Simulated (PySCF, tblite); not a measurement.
# C6H10AsN: infrared bands, NMR shifts, spin-spin couplings, electronic excitations and core binding energies in gas and solvents, part 2 of 4

tblite 0.8.0 and PySCF 2.14.0. Atoms count from 0. The steps go on from the part before.

### 6 Spin-spin couplings: B3LYP/pcSseg-1+pcJ-1

The job: settings as JSON, then the geometry in Å.

```
{"job": {"kind": "j", "xc": "B3LYP", "basis": "pcJ-1"}, "charge": 0, "multiplicity": 1}
N     -3.744416     0.767020    -0.678825
C     -2.936145     0.161970    -0.112290
C     -1.889538    -0.577804     0.588113
C     -0.540552     0.143026     0.551727
C     -0.024350     0.415517    -0.864314
C      1.485767     0.605299    -0.819076
C      2.079826    -0.588109    -0.080980
As     0.894280    -0.933703     1.469976
H     -2.223567    -0.740757     1.625387
H     -1.809218    -1.577399     0.127329
H     -0.631353     1.090939     1.103272
H     -0.258603    -0.453408    -1.506618
H     -0.539695     1.280495    -1.312413
H      1.725142     1.535969    -0.275774
H      1.907089     0.710924    -1.832854
H      3.117543    -0.437150     0.249430
H      2.061248    -1.492403    -0.710331
H      1.416018     0.243775     2.290361
```

With the program's defaults for keys left out, this is: B3LYP/pcJ-1 As:pcSseg-1 indirect spin-spin coupling, non-relativistic, gas phase.

Standard output:

```text
coarse grid: 68256 points
cycle   1  E = -2525.0055456112  dE = -4.591e-02  |g| = 9.044e-01  |ddm| = 3.693e+00
cycle   2  E = -2524.7974425013  dE =  2.081e-01  |g| = 1.240e+00  |ddm| = 1.409e+00
cycle   3  E = -2525.0517064292  dE = -2.543e-01  |g| = 4.794e-01  |ddm| = 1.163e+00
cycle   4  E = -2525.0960673872  dE = -4.436e-02  |g| = 1.249e-01  |ddm| = 3.350e-01
cycle   5  E = -2525.0990516476  dE = -2.984e-03  |g| = 3.539e-02  |ddm| = 1.344e-01
cycle   6  E = -2525.0993769330  dE = -3.253e-04  |g| = 6.569e-03  |ddm| = 3.459e-02
cycle   7  E = -2525.0993845325  dE = -7.599e-06  |g| = 1.711e-03  |ddm| = 7.594e-03
final grid: 145040 points
cycle   8  E = -2525.0993359952  dE =  2.287e-07  |g| = 2.225e-03  |ddm| = 5.253e-03
cycle   9  E = -2525.0993348618  dE =  1.133e-06  |g| = 3.195e-03  |ddm| = 5.558e-03
cycle  10  E = -2525.0993371927  dE = -2.331e-06  |g| = 2.835e-04  |ddm| = 3.040e-03
cycle  11  E = -2525.0993372136  dE = -2.087e-08  |g| = 8.183e-05  |ddm| = 3.564e-04
cycle  12  E = -2525.0993372145  dE = -9.500e-10  |g| = 3.271e-05  |ddm| = 6.470e-05
cycle  13  E = -2525.0993372148  dE = -2.237e-10  |g| = 4.722e-06  |ddm| = 2.494e-05
converged SCF energy = -2525.0993372148

Indirect spin-spin couplings (Hz)
  i      j    bonds     total        FC       PSO       DSO        SD
  0 N    1 C    1    -18.288   -11.478    -0.123    -0.006    -6.680
  0 N    2 C    2      3.509     3.146     0.413     0.059    -0.109
  0 N    3 C    3     -0.581    -0.567     0.018     0.013    -0.044
  0 N    8 H    3     -1.650    -1.460    -0.410     0.182     0.037
  0 N    9 H    3     -1.609    -1.428    -0.397     0.177     0.039
  1 C    2 C    1     63.501    65.022    -1.790     0.269         -
  1 C    3 C    2     -2.738    -2.680    -0.160     0.103         -
  1 C    4 C    3      1.313     1.294    -0.058     0.077         -
  1 C    5 C    4     -0.198    -0.208     0.030    -0.020         -
  1 C    6 C    4      0.341     0.349     0.031    -0.038         -
  1 C    8 H    2     -9.819    -9.847    -0.037     0.065         -
  1 C    9 H    2     -9.230    -9.260    -0.054     0.084         -
  1 C   10 H    3      2.842     2.710    -0.118     0.250         -
  1 C   12 H    4     -0.301    -0.372    -0.282     0.353         -
  1 C   15 H    5      0.613     0.666     0.199    -0.252         -
  1 C   17 H    4      0.996     1.069     0.140    -0.212         -
  2 C    3 C    1     38.266    38.343    -0.403     0.327         -
  2 C    4 C    2     -0.035     0.134    -0.234     0.065         -
  2 C    5 C    3      4.019     4.044     0.016    -0.041         -
  2 C    6 C    3      1.819     1.854     0.019    -0.055         -
  2 C    8 H    1    141.096   139.374     0.704     1.018         -
  2 C    9 H    1    140.096   138.373     0.665     1.057         -
  2 C   10 H    2     -2.753    -2.905     0.004     0.148         -
  2 C   11 H    3      6.549     6.457    -0.219     0.311         -
  2 C   12 H    3      0.391     0.351     0.017     0.023         -
  2 C   13 H    4     -0.290    -0.283     0.211    -0.218         -
  2 C   15 H    4     -0.463    -0.314     0.254    -0.403         -
  2 C   16 H    4     -0.296    -0.234     0.052    -0.113         -
  2 C   17 H    3      6.926     7.196     0.115    -0.386         -
  3 C    4 C    1     34.396    34.955    -0.896     0.338         -
  3 C    5 C    2      3.485     3.668    -0.281     0.098         -
  3 C    6 C    2      1.647     1.609    -0.009     0.047         -
  3 C    8 H    2     -4.165    -4.429     0.072     0.192         -
  3 C    9 H    2     -5.026    -5.313     0.066     0.222         -
  3 C   10 H    1    144.354   142.334     0.533     1.487         -
  3 C   11 H    2     -3.917    -4.076    -0.103     0.262         -
  3 C   12 H    2     -2.079    -2.249    -0.005     0.175         -
  3 C   13 H    3      2.673     2.542    -0.135     0.266         -
  3 C   14 H    3     13.692    13.629     0.342    -0.280         -
  3 C   15 H    3      4.072     4.206     0.266    -0.400         -
  3 C   16 H    3     -0.511    -0.466     0.068    -0.113         -
  3 C   17 H    2     -0.817    -0.707    -0.155     0.045         -
  4 C    5 C    1     36.766    37.136    -0.640     0.271         -
  4 C    6 C    2      1.666     1.880    -0.303     0.089         -
  4 C    8 H    3      9.139     9.118     0.338    -0.317         -
  4 C    9 H    3      2.668     2.586    -0.093     0.174         -
  4 C   10 H    2     -2.474    -2.569    -0.070     0.165         -
  4 C   11 H    1    129.494   127.564     0.786     1.144         -
  4 C   12 H    1    139.252   137.532     0.675     1.045         -
  4 C   13 H    2     -4.043    -4.119     0.009     0.066         -
  4 C   14 H    2     -0.843    -0.896     0.068    -0.015         -
  4 C   15 H    3     10.861    10.851     0.365    -0.356         -
  4 C   16 H    3      0.959     0.906    -0.077     0.130         -
  4 C   17 H    3      0.378     0.541     0.074    -0.237         -
  5 C    6 C    1     33.484    33.892    -0.703     0.294         -
  5 C    8 H    4      0.461     0.509     0.265    -0.313         -
  5 C   10 H    3      0.025    -0.016    -0.063     0.104         -
  5 C   11 H    2     -4.287    -4.352    -0.009     0.074         -
  5 C   12 H    2     -0.868    -0.930     0.082    -0.020         -
  5 C   13 H    1    133.092   131.230     0.812     1.051         -
  5 C   14 H    1    136.214   134.440     0.819     0.955         -
  5 C   15 H    2     -1.815    -1.958     0.153    -0.010         -
  5 C   16 H    2     -2.342    -2.477     0.083     0.053         -
  5 C   17 H    3      0.737     0.754    -0.097     0.079         -
  6 C    8 H    4     -0.312    -0.107     0.199    -0.405         -
  6 C   10 H    3      0.112     0.161     0.167    -0.216         -
  6 C   11 H    3      2.553     2.437    -0.122     0.239         -
  6 C   12 H    3     13.857    13.800     0.376    -0.319         -
  6 C   13 H    2     -3.234    -3.386     0.022     0.131         -
  6 C   14 H    2     -1.983    -2.174     0.159     0.032         -
  6 C   15 H    1    145.430   143.363     0.886     1.181         -
  6 C   16 H    1    139.897   137.713     0.952     1.232         -
  6 C   17 H    2     -1.228    -1.131    -0.042    -0.055         -
  8 H    9 H    2    -18.774   -19.329     1.945    -1.391         -
  8 H   10 H    3      4.765     4.321    -0.064     0.508         -
  8 H   12 H    4     -0.730    -0.784     1.380    -1.326         -
  8 H   13 H    5     -0.226    -0.056     0.874    -1.043         -
  8 H   14 H    5      0.320     0.464     1.230    -1.374         -
  8 H   15 H    5     -0.441     0.244     0.977    -1.662         -
  8 H   16 H    5     -0.470    -0.008     0.717    -1.179         -
  8 H   17 H    4     -0.657    -0.006     0.143    -0.794         -
  9 H   10 H    3     15.833    15.556     2.467    -2.190         -
  9 H   12 H    4     -0.159    -0.251     0.794    -0.702         -
  9 H   15 H    5     -0.430     0.071     0.861    -1.362         -
  9 H   17 H    4     -1.708    -0.124     1.004    -2.589         -
 10 H   11 H    3     13.717    13.473     2.305    -2.061         -
 10 H   12 H    3      8.172     7.797    -0.416     0.792         -
 10 H   14 H    4     -0.541    -0.617     1.365    -1.289         -
 10 H   15 H    4     -0.462    -0.032     0.902    -1.333         -
 10 H   16 H    4     -0.813    -0.334     1.448    -1.927         -
 10 H   17 H    3     11.261    10.216    -1.266     2.311         -
 11 H   12 H    2    -14.459   -14.917     1.748    -1.290         -
 11 H   13 H    3     15.827    15.664     2.477    -2.315         -
 11 H   14 H    3      5.262     5.093    -0.011     0.180         -
 11 H   15 H    4     -0.211    -0.230     1.467    -1.448         -
 11 H   16 H    4      0.171    -0.276    -1.261     1.708         -
 11 H   17 H    4     -1.437    -0.327     1.247    -2.357         -
 12 H   13 H    3      5.221     5.034     0.050     0.137         -
 12 H   14 H    3      1.703     1.614     0.324    -0.236         -
 12 H   15 H    4      1.665     1.651     1.652    -1.638         -
 12 H   16 H    4     -0.290    -0.373     1.404    -1.321         -
 12 H   17 H    4     -0.354    -0.157     0.819    -1.017         -
 13 H   14 H    2    -14.111   -14.545     2.089    -1.655         -
 13 H   15 H    3      6.557     6.157    -0.024     0.424         -
 13 H   16 H    3     14.863    14.646     2.505    -2.287         -
 13 H   17 H    4      0.609    -0.226    -1.104     1.939         -
 14 H   15 H    3      1.588     1.347     0.774    -0.533         -
 14 H   16 H    3      6.617     6.297     0.050     0.271         -
 14 H   17 H    4     -0.472    -0.313     1.142    -1.301         -
 15 H   16 H    2    -13.692   -14.755     2.331    -1.268         -
 15 H   17 H    3      7.017     6.520    -0.431     0.928         -
 16 H   17 H    3     13.091    14.785     1.579    -3.273         -
```

It took 2.4 min on 1 thread of Arm Neoverse V2, shared host; peak memory 1.7 GiB.

Couplings of 1 Hz or more over one to four bonds, nine at most for each number (isotopes 13C, 1H, 15N):

| pair | bonds | J (Hz) | Fermi contact (Hz) | dihedral (°) |
| --- | --- | --- | --- | --- |
| C6–H15 | 1 | 145.4 | 143.4 | – |
| C3–H10 | 1 | 144.4 | 142.3 | – |
| C2–H8 | 1 | 141.1 | 139.4 | – |
| C2–H9 | 1 | 140.1 | 138.4 | – |
| C6–H16 | 1 | 139.9 | 137.7 | – |
| C4–H12 | 1 | 139.3 | 137.5 | – |
| C5–H14 | 1 | 136.2 | 134.4 | – |
| C5–H13 | 1 | 133.1 | 131.2 | – |
| C4–H11 | 1 | 129.5 | 127.6 | – |
| H8–H9 | 2 | -18.8 | -19.3 | – |
| H11–H12 | 2 | -14.5 | -14.9 | – |
| H13–H14 | 2 | -14.1 | -14.5 | – |
| H15–H16 | 2 | -13.7 | -14.8 | – |
| C1–H8 | 2 | -9.8 | -9.8 | – |
| C1–H9 | 2 | -9.2 | -9.3 | – |
| C3–H9 | 2 | -5.0 | -5.3 | – |
| C5–H11 | 2 | -4.3 | -4.4 | – |
| C3–H8 | 2 | -4.2 | -4.4 | – |
| H9–H10 | 3 | 15.8 | 15.6 | -175 |
| H11–H13 | 3 | 15.8 | 15.7 | 174 |
| H13–H16 | 3 | 14.9 | 14.6 | -167 |
| C6–H12 | 3 | 13.9 | 13.8 | 175 |
| H10–H11 | 3 | 13.7 | 13.5 | -161 |
| C3–H14 | 3 | 13.7 | 13.6 | 175 |
| H16–H17 | 3 | 13.1 | 14.8 | 165 |
| H10–H17 | 3 | 11.3 | 10.2 | -14 |
| C4–H15 | 3 | 10.9 | 10.9 | -164 |
| H9–H17 | 4 | -1.7 | -0.1 | – |
| H12–H15 | 4 | 1.7 | 1.7 | – |
| H11–H17 | 4 | -1.4 | -0.3 | – |

The spin-dipole term was solved for some atoms only; pairs without it lack that part.

The response was solved for the nuclei of C, H, N alone, so couplings that need other nuclei can be missing.

Quadrupole couplings from the field gradients of the same density:

| atom | isotope | eQq/h (MHz) | η |
| --- | --- | --- | --- |
| As7 | 75As | -200.1 | 0.12 |
| N0 | 14N | -4.498 | 0.03 |

Joined with the shifts from before (PBE0/pcSseg-1, unscaled), the couplings predict the line list below for 300 MHz. Couplings to quadrupolar nuclei are left out.

¹H NMR δ 3.51 (m, 1H), 2.56 (m, 1H), 2.51 (dd, J = 18.8, 4.8 Hz, 1H), 2.44 (m, 1H), 2.25 (m, 1H), 1.95 (ddd, J = 18.8, 15.8, 1.7 Hz, 1H), 1.85 (m, 1H), 1.52 (m, 1H), 1.40 (m, 1H), 0.84 (m, 1H).

### 7 Excited states and response: CAM-B3LYP/def2-SVPD

Settings changed since step 6:

```diff
@@ -1,2 +1,2 @@
-{"job": {"kind": "j", "xc": "B3LYP", "basis": "pcJ-1"}, "charge": 0, "multiplicity": 1}
+{"job": {"kind": "uv", "xc": "CAM-B3LYP", "basis": "def2-SVPD", "ip": true, "dynamic": true}, "charge": 0, "multiplicity": 1}
 N     -3.744416     0.767020    -0.678825
```

With the program's defaults for keys left out, this is: TDDFT CAM-B3LYP/def2-SVPD, vertical, gas phase, core orbitals frozen in the response.

Standard output:

```text
coarse grid: 68256 points
cycle   1  E = -2524.6836483420  dE =  2.742e-01  |g| = 5.248e-01  |ddm| = 6.361e+00
cycle   2  E = -2524.5902730161  dE =  9.338e-02  |g| = 8.741e-01  |ddm| = 1.664e+00
cycle   3  E = -2524.7514933407  dE = -1.612e-01  |g| = 8.419e-02  |ddm| = 1.004e+00
cycle   4  E = -2524.7525467294  dE = -1.053e-03  |g| = 4.525e-02  |ddm| = 1.626e-01
cycle   5  E = -2524.7529486178  dE = -4.019e-04  |g| = 7.815e-03  |ddm| = 8.236e-02
cycle   6  E = -2524.7529669436  dE = -1.833e-05  |g| = 2.220e-03  |ddm| = 1.951e-02
cycle   7  E = -2524.7529681879  dE = -1.244e-06  |g| = 5.821e-04  |ddm| = 5.368e-03
final grid: 145040 points
cycle   8  E = -2524.7529437207  dE = -1.199e-07  |g| = 5.777e-04  |ddm| = 8.801e-03
cycle   9  E = -2524.7529436911  dE =  2.958e-08  |g| = 7.129e-04  |ddm| = 1.993e-03
cycle  10  E = -2524.7529437869  dE = -9.574e-08  |g| = 1.419e-04  |ddm| = 9.711e-04
cycle  11  E = -2524.7529437911  dE = -4.188e-09  |g| = 2.145e-05  |ddm| = 1.812e-04
cycle  12  E = -2524.7529437912  dE = -1.246e-10  |g| = 9.812e-06  |ddm| = 7.409e-05
converged SCF energy = -2524.7529437912

Static polarisability (au): isotropic 102.600, principal 83.381 100.826 123.595

Singlet excitations
state   eV       nm        f      main configurations
  1   6.1239    202.5   0.09187   H->L+1 0.89
  2   6.1375    202.0   0.05598   H->L 0.87
  3   7.0724    175.3   0.11691   H->L+2 0.63, H->L+3 0.14
  4   7.4835    165.7   0.01576   H-1->L 0.65
  5   7.5805    163.6   0.02356   H->L+3 0.74
  6   7.5969    163.2   0.00532   H-3->L+7 0.18, H-3->L 0.11, H-1->L 0.10
  7   7.7495    160.0   0.04662   H-1->L+1 0.38, H->L+4 0.31
  8   7.8849    157.2   0.02265   H-2->L+1 0.23, H->L+4 0.10, H-2->L 0.08
  9   7.9233    156.5   0.00235
 10   8.0223    154.5   0.02401   H->L+5 0.28, H-4->L+1 0.12, H-2->L+1 0.09

Triplet excitations (Tamm-Dancoff, eV): 5.0906 5.2732 6.2746 6.5997
Vertical ionisation energy (delta-SCF) = 9.3280 eV
```

It took 2.8 min on 1 thread of Arm Neoverse V2, shared host; peak memory 1.5 GiB.

The orbitals next to the gap, with their largest atomic shares:

| orbital | eV | atoms |
| --- | --- | --- |
| HOMO−3 | -10.72 | N0 38 %, C1 28 %, C2 11 % |
| HOMO−2 | -10.58 | As7 18 %, N0 16 %, H17 14 % |
| HOMO−1 | -10.10 | As7 26 %, C6 22 %, C3 20 % |
| HOMO | -8.55 | As7 61 %, C3 10 %, C6 9 % |
| LUMO | 0.68 | As7 27 %, H17 10 %, C2 9 % |
| LUMO+1 | 0.77 | As7 34 %, C6 13 %, H17 8 % |
| LUMO+2 | 1.56 | As7 28 %, C1 16 %, H8 9 % |

With each of the 10 states as a Gaussian band of 0.4 eV half-width at 1/e, the curve within the window shown has maxima at 202 nm (ε 6,000), 173 nm (ε 5,500), 162 nm (ε 5,200) L/(mol cm). Beyond the last state computed it falls off for lack of states. The curve at chosen wavelengths:

```json
{"nm": "149", "ε (L/mol/cm)": "1156"}
{"nm": "152", "ε (L/mol/cm)": "2363"}
{"nm": "155", "ε (L/mol/cm)": "3717"}
{"nm": "158", "ε (L/mol/cm)": "4725"}
{"nm": "161", "ε (L/mol/cm)": "5129"}
{"nm": "164", "ε (L/mol/cm)": "5131"}
{"nm": "167", "ε (L/mol/cm)": "5147"}
{"nm": "170", "ε (L/mol/cm)": "5349"}
{"nm": "173", "ε (L/mol/cm)": "5496"}
{"nm": "176", "ε (L/mol/cm)": "5227"}
{"nm": "179", "ε (L/mol/cm)": "4465"}
{"nm": "182", "ε (L/mol/cm)": "3507"}
{"nm": "185", "ε (L/mol/cm)": "2806"}
{"nm": "188", "ε (L/mol/cm)": "2687"}
{"nm": "191", "ε (L/mol/cm)": "3207"}
{"nm": "194", "ε (L/mol/cm)": "4152"}
{"nm": "197", "ε (L/mol/cm)": "5154"}
{"nm": "200", "ε (L/mol/cm)": "5841"}
{"nm": "203", "ε (L/mol/cm)": "5983"}
{"nm": "206", "ε (L/mol/cm)": "5556"}
{"nm": "209", "ε (L/mol/cm)": "4707"}
{"nm": "212", "ε (L/mol/cm)": "3666"}
{"nm": "215", "ε (L/mol/cm)": "2643"}
{"nm": "218", "ε (L/mol/cm)": "1775"}
{"nm": "221", "ε (L/mol/cm)": "1117"}
{"nm": "224", "ε (L/mol/cm)": "663"}
```

Leading natural transition orbitals of singlet state 3: the hole lies on As7 62 %; H17 10 %; C3, C6 about 7 % each; the particle on As7 27 %; H17 27 %; H8 10 %.

Leading natural transition orbitals of singlet state 1: the hole lies on As7 59 %; H17 13 %; C3 8 %; the particle on As7 32 %; H17 16 %; H8 11 %.

Ground-state properties from the same run:

| property | computed |
| --- | --- |
| dipole moment (D) | 3.78 |
| polarisability (Å³) | 15.20 |
| HOMO–LUMO gap (eV) | 9.23 |
| −ε(HOMO) (eV) | 8.55 |
| C6 with itself (au) | 4136 |

### 8 Nuclear shieldings: CAM-B3LYP/pcSseg-1

Settings changed since step 7:

```diff
@@ -1,2 +1,2 @@
-{"job": {"kind": "uv", "xc": "CAM-B3LYP", "basis": "def2-SVPD", "ip": true, "dynamic": true}, "charge": 0, "multiplicity": 1}
+{"job": {"kind": "nmr", "xc": "CAM-B3LYP", "basis": "pcSseg-1", "pop": false}, "charge": 0, "multiplicity": 1}
 N     -3.744416     0.767020    -0.678825
```

Method: GIAO CAM-B3LYP/pcSseg-1 NMR shielding, non-relativistic, gas phase.

Standard output:

```text
coarse grid: 68256 points
cycle   1  E = -2524.8833589995  dE =  2.374e-01  |g| = 8.479e-01  |ddm| = 3.948e+00
cycle   2  E = -2524.7899557328  dE =  9.340e-02  |g| = 9.979e-01  |ddm| = 1.152e+00
cycle   3  E = -2524.9508047238  dE = -1.608e-01  |g| = 2.791e-01  |ddm| = 8.278e-01
cycle   4  E = -2524.9656729202  dE = -1.487e-02  |g| = 6.894e-02  |ddm| = 1.873e-01
cycle   5  E = -2524.9663399934  dE = -6.671e-04  |g| = 1.069e-02  |ddm| = 6.161e-02
cycle   6  E = -2524.9663660254  dE = -2.603e-05  |g| = 4.228e-03  |ddm| = 1.475e-02
cycle   7  E = -2524.9663703604  dE = -4.335e-06  |g| = 8.645e-04  |ddm| = 4.492e-03
final grid: 145040 points
cycle   8  E = -2524.9663444863  dE = -4.727e-08  |g| = 1.026e-03  |ddm| = 2.436e-03
cycle   9  E = -2524.9663442445  dE =  2.419e-07  |g| = 1.534e-03  |ddm| = 1.710e-03
cycle  10  E = -2524.9663446619  dE = -4.175e-07  |g| = 2.387e-04  |ddm| = 1.010e-03
cycle  11  E = -2524.9663446725  dE = -1.055e-08  |g| = 2.141e-05  |ddm| = 1.778e-04
cycle  12  E = -2524.9663446726  dE = -1.428e-10  |g| = 9.557e-06  |ddm| = 4.573e-05
converged SCF energy = -2524.9663446726

GIAO shielding tensors (ppm)
atom      isotropic    diamagn.    paramagn.     s11        s22        s33       span
  0 N      -41.633     340.483    -382.116   -214.312   -210.018    299.431    513.743
  1 C       56.373     258.904    -202.531    -65.420    -59.289    293.830    359.249
  2 C      158.526     246.178     -87.652    142.928    155.997    176.654     33.726
  3 C      148.123     248.262    -100.138    114.153    159.771    170.447     56.294
  4 C      142.880     247.922    -105.043    117.723    150.084    160.833     43.110
  5 C      146.703     246.472     -99.769    120.095    154.455    165.559     45.464
  6 C      156.070     248.671     -92.601    129.285    159.963    178.961     49.676
  7 As    1412.659    2873.634   -1460.975   1143.989   1526.107   1567.880    423.891
  8 H       28.929      26.682       2.246     22.298     29.246     35.241     12.943
  9 H       29.462      28.451       1.011     24.229     30.252     33.905      9.676
 10 H       29.026      32.948      -3.922     24.207     28.150     34.722     10.515
 11 H       30.539      32.647      -2.108     25.704     29.730     36.183     10.479
 12 H       28.830      32.105      -3.275     23.248     28.004     35.239     11.990
 13 H       29.851      31.132      -1.281     25.538     27.298     36.716     11.178
 14 H       29.156      29.236      -0.079     23.395     26.603     37.471     14.075
 15 H       29.573      28.972       0.601     24.135     26.574     38.011     13.876
 16 H       30.002      30.116      -0.113     24.709     27.512     37.785     13.076
 17 H       27.902      30.318      -2.416     21.526     23.584     38.597     17.071
```

Run time: 44 s. Hardware: 1 thread of Arm Neoverse V2, shared host; peak memory 1.2 GiB.

Key values: δ C1 126.1, C4 39.6, C5 35.7, C3 34.3, H17 3.43, H12 2.50 ppm.

(Part 2 of 4 ends here.)
